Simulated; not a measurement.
# Li started in the widest void in zincblende ZnS, 65 atoms, charge +1

Aim: the barrier for an atom's jump, from a relaxed start and a climbing-image band; single points by other levels frame it (PBEsol and HSE06).

All numbers are computed with an electronic-structure code (PAW, plane waves).

### Step 1. The starting cell

65 atoms (32 Zn, 32 S, 1 Li); a = 10.713 Å, b = 10.713 Å, c = 10.713 Å, α = 90.00°, β = 90.00°, γ = 90.00°. All atoms were shaken off their sites by about 0.02 Å along each axis. Defect site 1: (0.500, 0.500, 0.750).

Plan of the steps: (2) PBEsol relaxation at the single k point (¼, ¼, ¼), on 1 × NVIDIA GB300 Max-Q with 8 threads of Arm Neoverse-V2; (3) HSE06 single point at the single k point (¼, ¼, ¼), on 1 × NVIDIA GB300 Max-Q with 8 threads of Arm Neoverse-V2; (4) PBEsol band at the single k point (¼, ¼, ¼), on 1 × NVIDIA GB300 Max-Q with 8 threads of Arm Neoverse-V2; (5) HSE06 single point at the single k point (¼, ¼, ¼), on 1 × NVIDIA GB300 Max-Q with 8 threads of Arm Neoverse-V2.

### Step 2. Relaxing the atoms with PBEsol

The input, in.yaml:

```yaml
crystal:
  lattice:
    - [10.712536, 0.000000, 0.000000]
    - [0.000000, 10.712536, 0.000000]
    - [0.000000, 0.000000, 10.712536]
  atoms:
    - { symbol: Zn, position: [0.999580, 0.997267, 0.000032] }
    - { symbol: Zn, position: [0.999763, 0.000944, 0.497663] }
    - { symbol: Zn, position: [0.000029, 0.497293, 0.000411] }
    - { symbol: Zn, position: [0.999230, 0.499823, 0.502142] }
    - { symbol: Zn, position: [0.501477, 0.002405, 0.001208] }
    - { symbol: Zn, position: [0.502553, 0.000463, 0.501347] }
    - { symbol: Zn, position: [0.499939, 0.501519, 0.001424] }
    - { symbol: Zn, position: [0.498924, 0.497939, 0.498795] }
    - { symbol: Zn, position: [0.247302, 0.248124, 0.000118] }
    - { symbol: Zn, position: [0.249718, 0.248945, 0.498422] }
    - { symbol: Zn, position: [0.249602, 0.746921, 0.003315] }
    - { symbol: Zn, position: [0.250244, 0.749891, 0.499015] }
    - { symbol: Zn, position: [0.752615, 0.245842, 0.001105] }
    - { symbol: Zn, position: [0.750722, 0.245925, 0.498985] }
    - { symbol: Zn, position: [0.746940, 0.750565, 0.996393] }
    - { symbol: Zn, position: [0.751422, 0.751642, 0.500133] }
    - { symbol: Zn, position: [0.248507, 0.999697, 0.250969] }
    - { symbol: Zn, position: [0.250112, 0.999323, 0.745996] }
    - { symbol: Zn, position: [0.254116, 0.497391, 0.246019] }
    - { symbol: Zn, position: [0.250193, 0.499221, 0.751148] }
    - { symbol: Zn, position: [0.751286, 0.999695, 0.247313] }
    - { symbol: Zn, position: [0.748793, 0.000564, 0.748213] }
    - { symbol: Zn, position: [0.748457, 0.499578, 0.250528] }
    - { symbol: Zn, position: [0.749861, 0.496967, 0.750725] }
    - { symbol: Zn, position: [0.999685, 0.250085, 0.246609] }
    - { symbol: Zn, position: [0.000007, 0.250544, 0.745200] }
    - { symbol: Zn, position: [0.999942, 0.747661, 0.252269] }
    - { symbol: Zn, position: [0.999158, 0.747428, 0.750903] }
    - { symbol: Zn, position: [0.500259, 0.246985, 0.252217] }
    - { symbol: Zn, position: [0.501582, 0.250949, 0.747279] }
    - { symbol: Zn, position: [0.500203, 0.750380, 0.249750] }
    - { symbol: Zn, position: [0.498823, 0.750712, 0.745835] }
    - { symbol: S, position: [0.123829, 0.122724, 0.121672] }
    - { symbol: S, position: [0.126374, 0.125747, 0.621721] }
    - { symbol: S, position: [0.124672, 0.624852, 0.124101] }
    - { symbol: S, position: [0.124991, 0.624044, 0.623050] }
    - { symbol: S, position: [0.626936, 0.127527, 0.124579] }
    - { symbol: S, position: [0.622556, 0.124024, 0.623246] }
    - { symbol: S, position: [0.629445, 0.624821, 0.124391] }
    - { symbol: S, position: [0.625778, 0.627094, 0.628387] }
    - { symbol: S, position: [0.373101, 0.372046, 0.126921] }
    - { symbol: S, position: [0.371985, 0.373906, 0.623109] }
    - { symbol: S, position: [0.374981, 0.873426, 0.126396] }
    - { symbol: S, position: [0.373664, 0.874628, 0.629023] }
    - { symbol: S, position: [0.874231, 0.375447, 0.120121] }
    - { symbol: S, position: [0.875346, 0.374862, 0.625525] }
    - { symbol: S, position: [0.875590, 0.874810, 0.127376] }
    - { symbol: S, position: [0.873642, 0.873661, 0.626375] }
    - { symbol: S, position: [0.372998, 0.125243, 0.372399] }
    - { symbol: S, position: [0.377756, 0.124983, 0.875410] }
    - { symbol: S, position: [0.376724, 0.624700, 0.375510] }
    - { symbol: S, position: [0.375151, 0.624907, 0.876935] }
    - { symbol: S, position: [0.876350, 0.124575, 0.378550] }
    - { symbol: S, position: [0.874349, 0.128199, 0.873108] }
    - { symbol: S, position: [0.876486, 0.624850, 0.375337] }
    - { symbol: S, position: [0.872324, 0.619569, 0.875139] }
    - { symbol: S, position: [0.126232, 0.374365, 0.371956] }
    - { symbol: S, position: [0.123990, 0.371001, 0.871545] }
    - { symbol: S, position: [0.124874, 0.873398, 0.379664] }
    - { symbol: S, position: [0.123751, 0.874264, 0.877274] }
    - { symbol: S, position: [0.624378, 0.378347, 0.376176] }
    - { symbol: S, position: [0.622189, 0.375106, 0.873517] }
    - { symbol: S, position: [0.625432, 0.877030, 0.375310] }
    - { symbol: S, position: [0.624469, 0.875058, 0.874492] }
    - { symbol: Li, position: [0.500891, 0.501237, 0.751780] }
  symmetry: { detect: false }
kpoints:
  mp_grid: { grid: [1, 1, 1], shift: [0.25, 0.25, 0.25] }
hamiltonian:
  xc: pbesol
total_charge: 1
scf:
  occupations: { method: fermi_dirac, width: 0.01 }
relax:
  f_tol: 0.03
  max_steps: 80
  escape_saddle: false
  adjacent_minimum: "off"
output:
  forces: true
  eigenvalues: true
  populations: true
  charged_corrections: { epsilon: 8.3 }
```

Launch:

```console
dft run in.yaml --threads 8 --pin off --max-ram 118750MiB --runs-dir r --events-out ev --progress --plain --backend cuda --devices 0,
```

From the report of the run (the log itself wasn't saved):

```tsv
item	value
plane waves	23871
k points	1
bands	354
electrons	578
SCF iterations of the last step	6
free energy (eV)	-133569.1320
E at zero smearing (eV)	-133569.1320
Fermi energy (eV)	7.472
largest force (eV/Å)	0.021 on atom 13
monopole term (eV)	0.230
```

Run time: 5.5 s. Hardware: 1 × NVIDIA GB300 Max-Q with 8 threads of Arm Neoverse-V2, shared host; peak host memory 2 GiB.

Step by step:

```tsv
accepted step	energy change (eV)	largest force component (eV/Å)	SCF cycles
1	0.000	0.823	7
2	-0.372	0.441	5
3	-0.514	0.044	6
4	-0.516	0.020	6
```

Largest shifts, less the median shift:

```tsv
atom	shift (Å)	dx	dy	dz
Zn30	0.108	-0.016	-0.103	0.025
Zn24	0.095	0.091	0.026	-0.010
Zn20	0.095	-0.094	0.003	-0.015
Zn32	0.089	0.012	0.080	0.039
Zn8	0.083	0.011	0.018	-0.080
Zn7	0.077	0.001	-0.021	0.074
S56	0.075	0.039	0.064	0.005
Zn11	0.071	-0.030	0.064	-0.003
```

The shell about the placed atom Li65 (Å):

```tsv
atom	before (Å)	after (Å)	own shift (Å)
S52	2.317	2.319	0.023
S40	2.314	2.326	0.054
S62	2.284	2.327	0.039
S42	2.381	2.338	0.027
Zn32	2.673	2.765	0.090
Zn7	2.674	2.765	0.078
Zn24	2.668	2.768	0.096
Zn20	2.686	2.769	0.094
```

Top filled level 5.935 eV, lowest empty level 9.003 eV: 3.07 eV apart at the single k point (¼, ¼, ¼).

### Step 3. HSE06 single point

The input, in.yaml:

```yaml
crystal:
  lattice:
    - [10.712536, 0.000000, 0.000000]
    - [0.000000, 10.712536, 0.000000]
    - [0.000000, 0.000000, 10.712536]
  atoms:
    - { symbol: Zn, position: [0.000138, 0.999457, 0.000194] }
    - { symbol: Zn, position: [0.000090, 0.999613, 0.499422] }
    - { symbol: Zn, position: [0.000017, 0.499646, 0.000661] }
    - { symbol: Zn, position: [0.999995, 0.499476, 0.499166] }
    - { symbol: Zn, position: [0.500031, 0.999702, 0.000498] }
    - { symbol: Zn, position: [0.500132, 0.999550, 0.499024] }
    - { symbol: Zn, position: [0.500095, 0.499493, 0.008434] }
    - { symbol: Zn, position: [0.500053, 0.499558, 0.491394] }
    - { symbol: Zn, position: [0.249304, 0.248735, 0.000388] }
    - { symbol: Zn, position: [0.246982, 0.246494, 0.496770] }
    - { symbol: Zn, position: [0.246830, 0.752902, 0.003123] }
    - { symbol: Zn, position: [0.249254, 0.750119, 0.498946] }
    - { symbol: Zn, position: [0.753588, 0.246102, 0.003310] }
    - { symbol: Zn, position: [0.750793, 0.248670, 0.499025] }
    - { symbol: Zn, position: [0.750715, 0.750258, 0.000409] }
    - { symbol: Zn, position: [0.753412, 0.752887, 0.496612] }
    - { symbol: Zn, position: [0.249592, 0.999618, 0.249835] }
    - { symbol: Zn, position: [0.249384, 0.999586, 0.749758] }
    - { symbol: Zn, position: [0.249378, 0.499355, 0.249741] }
    - { symbol: Zn, position: [0.241504, 0.499492, 0.749881] }
    - { symbol: Zn, position: [0.750543, 0.999371, 0.249709] }
    - { symbol: Zn, position: [0.750780, 0.999533, 0.749956] }
    - { symbol: Zn, position: [0.750575, 0.499551, 0.249971] }
    - { symbol: Zn, position: [0.758428, 0.499409, 0.749862] }
    - { symbol: Zn, position: [0.000195, 0.249283, 0.249911] }
    - { symbol: Zn, position: [0.000039, 0.248827, 0.749755] }
    - { symbol: Zn, position: [0.000017, 0.749793, 0.249842] }
    - { symbol: Zn, position: [0.000084, 0.750307, 0.749824] }
    - { symbol: Zn, position: [0.499963, 0.248704, 0.249845] }
    - { symbol: Zn, position: [0.500176, 0.241273, 0.749735] }
    - { symbol: Zn, position: [0.499990, 0.750391, 0.249856] }
    - { symbol: Zn, position: [0.500038, 0.758120, 0.749546] }
    - { symbol: S, position: [0.124639, 0.124216, 0.124778] }
    - { symbol: S, position: [0.124602, 0.124143, 0.624884] }
    - { symbol: S, position: [0.124744, 0.624083, 0.124802] }
    - { symbol: S, position: [0.123616, 0.625357, 0.623505] }
    - { symbol: S, position: [0.624620, 0.124049, 0.124814] }
    - { symbol: S, position: [0.625909, 0.123086, 0.623533] }
    - { symbol: S, position: [0.625935, 0.625545, 0.125913] }
    - { symbol: S, position: [0.625215, 0.624621, 0.624046] }
    - { symbol: S, position: [0.373707, 0.373081, 0.125718] }
    - { symbol: S, position: [0.374336, 0.373850, 0.624135] }
    - { symbol: S, position: [0.375167, 0.874681, 0.124816] }
    - { symbol: S, position: [0.373657, 0.875479, 0.623292] }
    - { symbol: S, position: [0.875047, 0.374757, 0.124956] }
    - { symbol: S, position: [0.875929, 0.373134, 0.623444] }
    - { symbol: S, position: [0.875067, 0.874407, 0.124676] }
    - { symbol: S, position: [0.875084, 0.874608, 0.624976] }
    - { symbol: S, position: [0.375029, 0.124109, 0.374432] }
    - { symbol: S, position: [0.373748, 0.123175, 0.875523] }
    - { symbol: S, position: [0.373740, 0.625321, 0.373311] }
    - { symbol: S, position: [0.374343, 0.624658, 0.874955] }
    - { symbol: S, position: [0.875017, 0.124102, 0.374302] }
    - { symbol: S, position: [0.875063, 0.124082, 0.874402] }
    - { symbol: S, position: [0.874982, 0.624047, 0.374474] }
    - { symbol: S, position: [0.876075, 0.625511, 0.875670] }
    - { symbol: S, position: [0.124676, 0.374613, 0.374484] }
    - { symbol: S, position: [0.123532, 0.373246, 0.875724] }
    - { symbol: S, position: [0.124572, 0.874457, 0.374351] }
    - { symbol: S, position: [0.124752, 0.874524, 0.874313] }
    - { symbol: S, position: [0.625778, 0.373112, 0.373426] }
    - { symbol: S, position: [0.625245, 0.373741, 0.875031] }
    - { symbol: S, position: [0.624660, 0.874479, 0.374431] }
    - { symbol: S, position: [0.625907, 0.875541, 0.875747] }
    - { symbol: Li, position: [0.499999, 0.500050, 0.750312] }
  symmetry: { detect: false }
kpoints:
  mp_grid: { grid: [1, 1, 1], shift: [0.25, 0.25, 0.25] }
hamiltonian:
  xc: hse06
total_charge: 1
scf:
  occupations: { method: fermi_dirac, width: 0.01 }
output:
  forces: true
  eigenvalues: true
  populations: true
  charged_corrections: { epsilon: 8.3 }
  eigenstates: { kpoints: [[0.25, 0.25, 0.25]], e_range: [-6.0, 6.0], localisation: true }
```

Launch:

```console
dft run in.yaml --threads 8 --pin off --max-ram 118750MiB --runs-dir r --events-out ev --progress --plain --backend cuda --devices 0,
```

The log of this run was not kept. Its report gave:

```tsv
item	value
plane waves	23871
k points	1
bands	354
electrons	578
SCF iterations	20
outer exchange loops	2
free energy (eV)	-135361.2434
E at zero smearing (eV)	-135361.2434
Fermi energy (eV)	7.503
largest force (eV/Å)	0.137 on atom 42
monopole term (eV)	0.230
```

Wall time 33 s (1 × NVIDIA GB300 Max-Q with 8 threads of Arm Neoverse-V2, shared host); peak host memory 4.3 GiB.

Top filled level 5.282 eV, lowest empty level 9.718 eV: 4.44 eV apart at the single k point (¼, ¼, ¼).

Frontier states and how far they spread:

```tsv
level (eV)	spin	filling	atoms sharing it	main element	its share	largest atom
-0.41	both	2.00	40.2	S	0.77	–
-0.41	both	2.00	40.2	S	0.77	–
-0.38	both	2.00	42.0	S	0.77	–
0.00	both	2.00	47.4	S	0.78	–
0.00	both	2.00	47.4	S	0.78	–
4.44	both	0.00	63.7	Zn	0.53	–
4.86	both	0.00	53.2	Zn	0.55	–
4.91	both	0.00	59.3	Zn	0.57	–
```

The largest force by HSE06 is 0.14 eV/Å, on S42: the geometry is not this level's minimum.

(Part 1 of 2 ends here.)
